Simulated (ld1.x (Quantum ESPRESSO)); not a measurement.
# Pseudopotential generation for Cm: TM, PBEsol, part 2 of 2

Do these settings give a usable potential? It is generated, then checked for transferability, scattering, ghosts and hardness.

ld1.x (Quantum ESPRESSO) 7.5; PBEsol, scalar-relativistic. Earlier steps stand in the parts before.

**3. Configuration tests**

Cm.test.in

```
 &input
   title='Cm', zed=96., rel=1, dft='PBESOL', iswitch=2,
   config='[Rn] 5f7 6d1 7s2 7p0'
 /
 &test
   file_pseudo='Cm.UPF', nconf=8,
   configts(1)='5f7 6d1 7s2 7p0',
   configts(2)='5f7 6d1 7s1 7p0',
   configts(3)='5f7 6d1 7s0 7p0',
   configts(4)='5f7 6d0 7s0 7p0',
   configts(5)='5f7 6d1 7s1 7p1',
   configts(6)='5f6 6d0 7s0 7p0',
   configts(7)='5f7 6d2 7s1 7p0',
   configts(8)='5f8 6d0 7s2 7p0'
 /
```

On the command line:

```
ld1.x < Cm.test.in > Cm.test.out
```

Cm.test.out, the pseudopotential blocks, each with the warnings that came before it:

```text
     ---------------------- Testing the pseudopotential ----------------------

     Cm
     scalar relativistic calculation

     atomic number is 96.00   valence charge is 10.00
     dft =PBESOL   lsd =0 sic =0 latt =0  beta=0.20 tr2=1.0E-14
     mesh =1295 r(mesh) = 100.54967 xmin = -7.00 dx = 0.01250

     n l     nl             e AE (Ry)        e PS (Ry)    De AE-PS (Ry)
     4 3     5F   1( 7.00)       -0.50037       -0.50037       -0.00000
     3 2     6D   1( 1.00)       -0.14932       -0.14932        0.00000
     1 0     7S   1( 2.00)       -0.33498       -0.33498        0.00000
     2 1     7P   1( 0.00)       -0.07955       -0.07955       -0.00000

     eps = 1.4E-15  iter =  9

     Etot =  -62436.475993 Ry,  -31218.237997 Ha, -849491.532047 eV
     Etotps =   -98.606749 Ry,     -49.303375 Ha,   -1341.613171 eV

     Ekin =     102.151579 Ry,      51.075790 Ha,    1389.843038 eV
     Encl =     -76.531461 Ry,     -38.265730 Ha,   -1041.263567 eV
     Ehrt =      51.449816 Ry,      25.724908 Ha,     700.010404 eV
     Ecxc =     -60.184753 Ry,     -30.092376 Ha,    -818.855274 eV
     (Ecc =     -43.810005 Ry,     -21.905003 Ha,    -596.065490 eV)
     Epseu=    -115.491931 Ry,     -57.745966 Ha,   -1571.347773 eV

     ---------------------- End of pseudopotential test ----------------------

     ---------------------- Testing the pseudopotential ----------------------

     Cm
     scalar relativistic calculation

     atomic number is 96.00   valence charge is 10.00
     dft =PBESOL   lsd =0 sic =0 latt =0  beta=0.20 tr2=1.0E-14
     mesh =1295 r(mesh) = 100.54967 xmin = -7.00 dx = 0.01250

     n l     nl             e AE (Ry)        e PS (Ry)    De AE-PS (Ry)
     4 3     5F   1( 7.00)       -0.97332       -0.97058       -0.00274
     3 2     6D   1( 1.00)       -0.57819       -0.57940        0.00121
     1 0     7S   1( 1.00)       -0.72878       -0.73038        0.00160
     2 1     7P   1( 0.00)       -0.39938       -0.40052        0.00113

     eps = 1.3E-16  iter =  9

     Etot =  -62435.948403 Ry,  -31217.974202 Ha, -849484.353818 eV
     Etotps =   -98.078283 Ry,     -49.039141 Ha,   -1334.423017 eV
     dEtot_ae =       0.527590 Ry
     dEtot_ps =       0.528467 Ry,   Delta E=      -0.000877 Ry

     Ekin =     102.390887 Ry,      51.195444 Ha,    1393.098989 eV
     Encl =     -71.706991 Ry,     -35.853495 Ha,    -975.623314 eV
     Ehrt =      47.044265 Ry,      23.522133 Ha,     640.069836 eV
     Ecxc =     -59.882494 Ry,     -29.941247 Ha,    -814.742839 eV
     (Ecc =     -43.810005 Ry,     -21.905003 Ha,    -596.065490 eV)
     Epseu=    -115.923950 Ry,     -57.961975 Ha,   -1577.225689 eV

     ---------------------- End of pseudopotential test ----------------------

     ---------------------- Testing the pseudopotential ----------------------

     Cm
     scalar relativistic calculation

     atomic number is 96.00   valence charge is 10.00
     dft =PBESOL   lsd =0 sic =0 latt =0  beta=0.20 tr2=1.0E-14
     mesh =1295 r(mesh) = 100.54967 xmin = -7.00 dx = 0.01250

     n l     nl             e AE (Ry)        e PS (Ry)    De AE-PS (Ry)
     4 3     5F   1( 7.00)       -1.51942       -1.52131        0.00190
     3 2     6D   1( 1.00)       -1.06583       -1.07341        0.00758  !
     1 0     7S   1( 0.00)       -1.16038       -1.16847        0.00809  !
     2 1     7P   1( 0.00)       -0.76060       -0.76941        0.00881  !

     eps = 5.2E-16  iter =  7

     Etot =  -62435.007172 Ry,  -31217.503586 Ha, -849471.547716 eV
     Etotps =   -97.132243 Ry,     -48.566122 Ha,   -1321.551495 eV
     dEtot_ae =       1.468821 Ry
     dEtot_ps =       1.474506 Ry,   Delta E=      -0.005685 Ry

     Ekin =     102.711957 Ry,      51.355978 Ha,    1397.467364 eV
     Encl =     -66.131011 Ry,     -33.065505 Ha,    -899.758237 eV
     Ehrt =      42.397287 Ry,      21.198644 Ha,     576.844481 eV
     Ecxc =     -59.545325 Ry,     -29.772662 Ha,    -810.155419 eV
     (Ecc =     -43.810005 Ry,     -21.905003 Ha,    -596.065490 eV)
     Epseu=    -116.565152 Ry,     -58.282576 Ha,   -1585.949685 eV

     ---------------------- End of pseudopotential test ----------------------

     Warning: n=4, l=3 expected 0 nodes, found 1
     ---------------------- Testing the pseudopotential ----------------------

     Cm
     scalar relativistic calculation

     atomic number is 96.00   valence charge is 10.00
     dft =PBESOL   lsd =0 sic =0 latt =0  beta=0.20 tr2=1.0E-14
     mesh =1295 r(mesh) = 100.54967 xmin = -7.00 dx = 0.01250

     n l     nl             e AE (Ry)        e PS (Ry)    De AE-PS (Ry)
     4 3     5F   1( 7.00)       -2.25877       -2.30633        0.04756  !
     3 2     6D   1( 0.00)       -1.69603       -1.72428        0.02825  !
     1 0     7S   1( 0.00)       -1.69916       -1.72326        0.02410  !
     2 1     7P   1( 0.00)       -1.20874       -1.24691        0.03818  !

     eps = 6.5E-18  iter =  7

     Etot =  -62433.632361 Ry,  -31216.816181 Ha, -849452.842458 eV
     Etotps =   -95.739936 Ry,     -47.869968 Ha,   -1302.608195 eV
     dEtot_ae =       2.843632 Ry
     dEtot_ps =       2.866813 Ry,   Delta E=      -0.023181 Ry

     Ekin =     102.104334 Ry,      51.052167 Ha,    1389.200232 eV
     Encl =     -59.154320 Ry,     -29.577160 Ha,    -804.835522 eV
     Ehrt =      36.508536 Ry,      18.254268 Ha,     496.723936 eV
     Ecxc =     -58.879676 Ry,     -29.439838 Ha,    -801.098798 eV
     (Ecc =     -43.810005 Ry,     -21.905003 Ha,    -596.065490 eV)
     Epseu=    -116.318811 Ry,     -58.159405 Ha,   -1582.598043 eV

     ---------------------- End of pseudopotential test ----------------------

     ---------------------- Testing the pseudopotential ----------------------

     Cm
     scalar relativistic calculation

     atomic number is 96.00   valence charge is 10.00
     dft =PBESOL   lsd =0 sic =0 latt =0  beta=0.20 tr2=1.0E-14
     mesh =1295 r(mesh) = 100.54967 xmin = -7.00 dx = 0.01250

     n l     nl             e AE (Ry)        e PS (Ry)    De AE-PS (Ry)
     4 3     5F   1( 7.00)       -0.61660       -0.61572       -0.00088
     3 2     6D   1( 1.00)       -0.23727       -0.23821        0.00094
     1 0     7S   1( 1.00)       -0.40594       -0.40659        0.00065
     2 1     7P   1( 1.00)       -0.13333       -0.13306       -0.00027

     eps = 6.6E-15  iter = 12

     Etot =  -62436.211982 Ry,  -31218.105991 Ha, -849487.939992 eV
     Etotps =   -98.342160 Ry,     -49.171080 Ha,   -1338.013253 eV
     dEtot_ae =       0.264011 Ry
     dEtot_ps =       0.264589 Ry,   Delta E=      -0.000578 Ry

     Ekin =     102.423205 Ry,      51.211603 Ha,    1393.538702 eV
     Encl =     -75.306662 Ry,     -37.653331 Ha,   -1024.599338 eV
     Ehrt =      50.392953 Ry,      25.196477 Ha,     685.631059 eV
     Ecxc =     -60.076662 Ry,     -30.038331 Ha,    -817.384623 eV
     (Ecc =     -43.810005 Ry,     -21.905003 Ha,    -596.065490 eV)
     Epseu=    -115.774995 Ry,     -57.887497 Ha,   -1575.199053 eV

     ---------------------- End of pseudopotential test ----------------------

     ---------------------- Testing the pseudopotential ----------------------

     Cm
     scalar relativistic calculation

     atomic number is 96.00   valence charge is 10.00
     dft =PBESOL   lsd =0 sic =0 latt =0  beta=0.20 tr2=1.0E-14
     mesh =1295 r(mesh) = 100.54967 xmin = -7.00 dx = 0.01250

     n l     nl             e AE (Ry)        e PS (Ry)    De AE-PS (Ry)
     4 3     5F   1( 6.00)       -3.39346       -3.63577        0.24231  !
     3 2     6D   1( 0.00)       -2.51588       -2.60516        0.08929  !
     1 0     7S   1( 0.00)       -2.37145       -2.43325        0.06180  !
     2 1     7P   1( 0.00)       -1.77768       -1.90471        0.12703  !

     eps = 2.3E-18  iter =  7

     Etot =  -62430.811277 Ry,  -31215.405639 Ha, -849414.459660 eV
     Etotps =   -92.778652 Ry,     -46.389326 Ha,   -1262.317861 eV
     dEtot_ae =       5.664716 Ry
     dEtot_ps =       5.828098 Ry,   Delta E=      -0.163382 Ry

     Ekin =      91.129047 Ry,      45.564524 Ha,    1239.873852 eV
     Encl =     -50.939066 Ry,     -25.469533 Ha,    -693.061295 eV
     Ehrt =      27.723521 Ry,      13.861760 Ha,     377.197713 eV
     Ecxc =     -56.998388 Ry,     -28.499194 Ha,    -775.502571 eV
     (Ecc =     -43.810005 Ry,     -21.905003 Ha,    -596.065490 eV)
     Epseu=    -103.693766 Ry,     -51.846883 Ha,   -1410.825560 eV

     ---------------------- End of pseudopotential test ----------------------

     ---------------------- Testing the pseudopotential ----------------------

     Cm
     scalar relativistic calculation

     atomic number is 96.00   valence charge is 10.00
     dft =PBESOL   lsd =0 sic =0 latt =0  beta=0.20 tr2=1.0E-14
     mesh =1295 r(mesh) = 100.54967 xmin = -7.00 dx = 0.01250

     n l     nl             e AE (Ry)        e PS (Ry)    De AE-PS (Ry)
     4 3     5F   1( 7.00)       -0.44587       -0.43061       -0.01526  !
     3 2     6D   1( 2.00)       -0.12178       -0.12078       -0.00100
     1 0     7S   1( 1.00)       -0.31591       -0.31707        0.00116
     2 1     7P   1( 0.00)       -0.07512       -0.07624        0.00112

     eps = 8.9E-15  iter = 11

     Etot =  -62436.286016 Ry,  -31218.143008 Ha, -849488.947275 eV
     Etotps =   -98.415380 Ry,     -49.207690 Ha,   -1339.009464 eV
     dEtot_ae =       0.189977 Ry
     dEtot_ps =       0.191369 Ry,   Delta E=      -0.001392 Ry

     Ekin =     102.645067 Ry,      51.322534 Ha,    1396.557287 eV
     Encl =     -76.870516 Ry,     -38.435258 Ha,   -1045.876651 eV
     Ehrt =      52.005012 Ry,      26.002506 Ha,     707.564239 eV
     Ecxc =     -60.290296 Ry,     -30.145148 Ha,    -820.291271 eV
     (Ecc =     -43.810005 Ry,     -21.905003 Ha,    -596.065490 eV)
     Epseu=    -115.904648 Ry,     -57.952324 Ha,   -1576.963067 eV

     ---------------------- End of pseudopotential test ----------------------

     ---------------------- Testing the pseudopotential ----------------------

     Cm
     scalar relativistic calculation

     atomic number is 96.00   valence charge is 10.00
     dft =PBESOL   lsd =0 sic =0 latt =0  beta=0.20 tr2=1.0E-14
     mesh =1295 r(mesh) = 100.54967 xmin = -7.00 dx = 0.01250

     n l     nl             e AE (Ry)        e PS (Ry)    De AE-PS (Ry)
     4 3     5F   1( 8.00)       -0.22714       -0.13865       -0.08849  !
     3 2     6D   1( 0.00)       -0.07780       -0.07173       -0.00606  !
     1 0     7S   1( 2.00)       -0.28935       -0.29424        0.00489
     2 1     7P   1( 0.00)       -0.06491       -0.06756        0.00265

     eps = 8.4E-15  iter = 17

     Etot =  -62436.728500 Ry,  -31218.364250 Ha, -849494.967579 eV
     Etotps =   -98.810784 Ry,     -49.405392 Ha,   -1344.389201 eV
     dEtot_ae =      -0.252507 Ry
     dEtot_ps =      -0.204034 Ry,   Delta E=      -0.048473 Ry

     Ekin =     109.379062 Ry,      54.689531 Ha,    1488.177954 eV
     Encl =     -77.427733 Ry,     -38.713866 Ha,   -1053.457974 eV
     Ehrt =      54.318492 Ry,      27.159246 Ha,     739.040731 eV
     Ecxc =     -61.000403 Ry,     -30.500201 Ha,    -829.952760 eV
     (Ecc =     -43.810005 Ry,     -21.905003 Ha,    -596.065490 eV)
     Epseu=    -124.080202 Ry,     -62.040101 Ha,   -1688.197152 eV

     ---------------------- End of pseudopotential test ----------------------
```

Excitation and ionisation energies from 5f7 6d1 7s2 7p0, with the error of the potential. A star marks tests that logged a warning.

```csv
valence configuration,charge,ΔE all-electron (eV),error AE − PS (meV)
5f7 6d1 7s1 7p0,+1,7.178,-12
5f7 6d1 7s0 7p0,+2,19.984,-77
5f7 6d0 7s0 7p0 *,+3,38.690,-315
5f7 6d1 7s1 7p1,0,3.592,-7.9
5f6 6d0 7s0 7p0,+4,77.072,-2223
5f7 6d2 7s1 7p0,0,2.585,-19
5f8 6d0 7s2 7p0,0,-3.436,-660
```

**4. Does it scatter like the atom?**

Taken from the files of the generation run. The phase is arctan(r·u′/u) with u = r·R, unwrapped, with energies in Ry. A pole is an energy at which the radial function vanishes at the test radius. The pseudo phase is shifted by a multiple of π to meet the all-electron one at the reference energy. Levels narrower than the energy grid can be missing from the poles. The last column is the largest difference on the grid between −1 and +1 Ry.

```tsv
channel	radius (bohr)	reference (Ry)	poles AE	poles PS	window around the reference with phases within 0.05 rad (Ry)	largest difference near zero (rad)
s	3.55	-0.33	0.86	0.79, 3.97	below 1.6	0.015
p	3.55	-0.08	-1.86, 2.15	1.49	-1.5 to 0.2	0.149
d	3.55	-0.15	0.31, 4.16	0.32	below 1.2	0.019
f	3.55	-0.50	-0.48, 2.59	-0.48, 3.77	below 0.3	0.270
```

Phases (rad) along the scan:

| E (Ry) | f AE | f PS | s AE | s PS |
| --- | --- | --- | --- | --- |
| -3.00 | 1.419 | 1.419 | 1.387 | 1.385 |
| -2.52 | 1.407 | 1.407 | 1.363 | 1.361 |
| -2.04 | 1.391 | 1.393 | 1.328 | 1.326 |
| -1.56 | 1.370 | 1.373 | 1.269 | 1.266 |
| -1.08 | 1.338 | 1.342 | 1.139 | 1.136 |
| -0.60 | 1.207 | 1.218 | 0.637 | 0.634 |
| -0.12 | -1.862 | -1.845 | -1.018 | -1.021 |
| 0.36 | -2.005 | -1.951 | -1.438 | -1.446 |
| 0.84 | -2.446 | -2.176 | -1.568 | -1.582 |
| 1.32 | -3.949 | -2.963 | -1.645 | -1.677 |
| 1.80 | -4.495 | -4.120 | -1.720 | -1.805 |
| 2.28 | -4.653 | -4.464 | -1.829 | -2.276 |
| 2.76 | -4.741 | -4.592 | -2.099 | -4.244 |
| 3.24 | -4.817 | -4.661 | -3.382 | -4.574 |
| 3.72 | -4.922 | -4.708 | -4.320 | -4.676 |
| 4.20 | -5.199 | -4.747 | -4.522 | -4.743 |
| 4.68 | -6.789 | -4.784 | -4.605 | -4.814 |

**5. Cutoff and ghost test in a Bessel basis**

A separate test, outside the generator: the pseudo-atom's Hamiltonian at the reference potential is diagonalised in spherical Bessel functions j_l(qr) that vanish at 20 bohr, with q² up to the cutoff.

All-electron valence levels (Ry): 7p -0.0795, 6d -0.1493, 5f -0.5004, 7s -0.3350. The lowest levels of each channel (Ry) by cutoff; the last column sums, over occupied levels, occupation times the distance from the level at 400 Ry. A positive value at high cutoff is not a bound level.

| cutoff (Ry) | p #1 | d #1 | f #1 | s #1 | Σ f·Δε (mRy) |
| --- | --- | --- | --- | --- | --- |
| 8 | -0.0760 | -0.1335 | 0.0977 | -0.3336 | 4205.0 |
| 15 | -0.0794 | -0.1492 | 0.0977 | -0.3349 | 4186.7 |
| 30 | -0.0795 | -0.1493 | 0.0977 | -0.3350 | 4186.3 |
| 45 | -0.0795 | -0.1493 | 0.0976 | -0.3350 | 4185.6 |
| 60 | -0.0795 | -0.1493 | -0.1309 | -0.3350 | 2586.6 |
| 90 | -0.0795 | -0.1493 | -0.4852 | -0.3350 | 106.5 |
| 110 | -0.0795 | -0.1493 | -0.4997 | -0.3350 | 4.9 |
| 140 | -0.0795 | -0.1493 | -0.5002 | -0.3350 | 1.0 |
| 160 | -0.0795 | -0.1493 | -0.5003 | -0.3350 | 0.8 |
| 200 | -0.0795 | -0.1493 | -0.5003 | -0.3350 | 0.2 |
| 400 | -0.0795 | -0.1493 | -0.5004 | -0.3350 | 0.0 |

The sum stays within 10 mRy from 110 Ry and within 1 mRy from 160 Ry. The sum leaves out empty levels, which can need more. Ghost test: no level below the all-electron spectrum of its channel (p, d, f, s tested).

**6. What came out**

The summary covers parts 1 to 2.

| quantity | value |
| --- | --- |
| cutoffs for 10 and 1 mRy, occupied levels | 110 Ry and 160 Ry |
| bound ghosts | none found |
| largest test error (AE − PS) | -2223 meV, for 5f6 6d0 7s0 7p0 |
| largest phase difference near zero energy, channels read | 0.270 rad |

What this shows: The worst unpolarised test, 5f6 6d0 7s0 7p0, is off by 2223 meV on 77.1 eV; by total energies transferability rates as poor. That test lies far up in energy; among those under 40 eV, nearer to bonding, the largest error is 660 meV. The potential is hard: the looser tolerance needs 110 Ry. The slowest occupied level is 5f: taken alone it needs 110 Ry to come within 1 mRy, against 12 Ry for 6d. The Bessel-basis test finds no level below the valence levels. Near zero energy the largest phase difference among the channels read is 0.27 rad, in the f channel.

Timing: the calculation behind this needed 2.5 s on one thread of Arm Neoverse V1. The machine was shared with other jobs, which can slow a run.
